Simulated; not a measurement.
# Ionising americium step by step, Am⁷²⁺ to Am⁹⁴⁺

An exercise on one series of results from a longer session: the logs are not shown, and one member is left open.

Program: a radial shooting solver on a logarithmic mesh, Libxc functionals. Level of theory: non-relativistic Kohn-Sham, PBE, spin-polarised, spherical densities, point nucleus; open shells are filled with parallel spins first. These are calculated values, not measurements, unless marked.

## The system

| Item | Value |
| --- | --- |
| element | americium (Z = 95) |
| charges | 72 to 94 |
| first configuration | [Ar] 3d5 |
| last configuration | 1s1 |

Outer shells as boxes (Hund's rule):

Am⁷²⁺
```
[Ar] core
3d [↑ ][↑ ][↑ ][↑ ][↑ ]
```

Am⁹⁴⁺
```
1s [↑ ]
```

The first run:

Settings of this run:

```text
Z 95
configuration [Ar] 3d5
relativity non-relativistic
functional pbe,pbe
spin polarised
nucleus point
```

Among the steps run: Am⁷²⁺, [Ar] 3d5.

One table of the session follows, with a row left open; its other results are not shown here.

From the orbitals of this run (lengths in bohr):

```
  level      <r>  outermost maximum (interpolated)  90 % within  nodes
  2p up        ?                                 ?            ?      ?
2p down  0.05568                            0.0440       0.0896      0
  3s up   0.1575                             0.150        0.228      2
3s down   0.1578                             0.150        0.228      2
  3p up   0.1484                             0.140        0.219      1
3p down   0.1488                             0.140        0.220      1
  3d up   0.1275                             0.108        0.194      0
3d down   0.1278                             0.108        0.194      0
```

Q: Estimate the row for 2p up from the others.

As computed: <r>: 0.05574; outermost maximum (interpolated): 0.0441; 90 % within: 0.0897; nodes: 0. In the column «<r>» it lies between 2p down (0.05568) and 3d up (0.1275).

To keep in mind: Relativity is left out here, which matters for elements this heavy. Open shells are spherical and high-spin; term and fine-structure splittings are not resolved.

Cost: 23 timed runs behind this needed 0.04 to 0.17 s of wall time each (median 0.1 s), on one thread (processor not recorded).
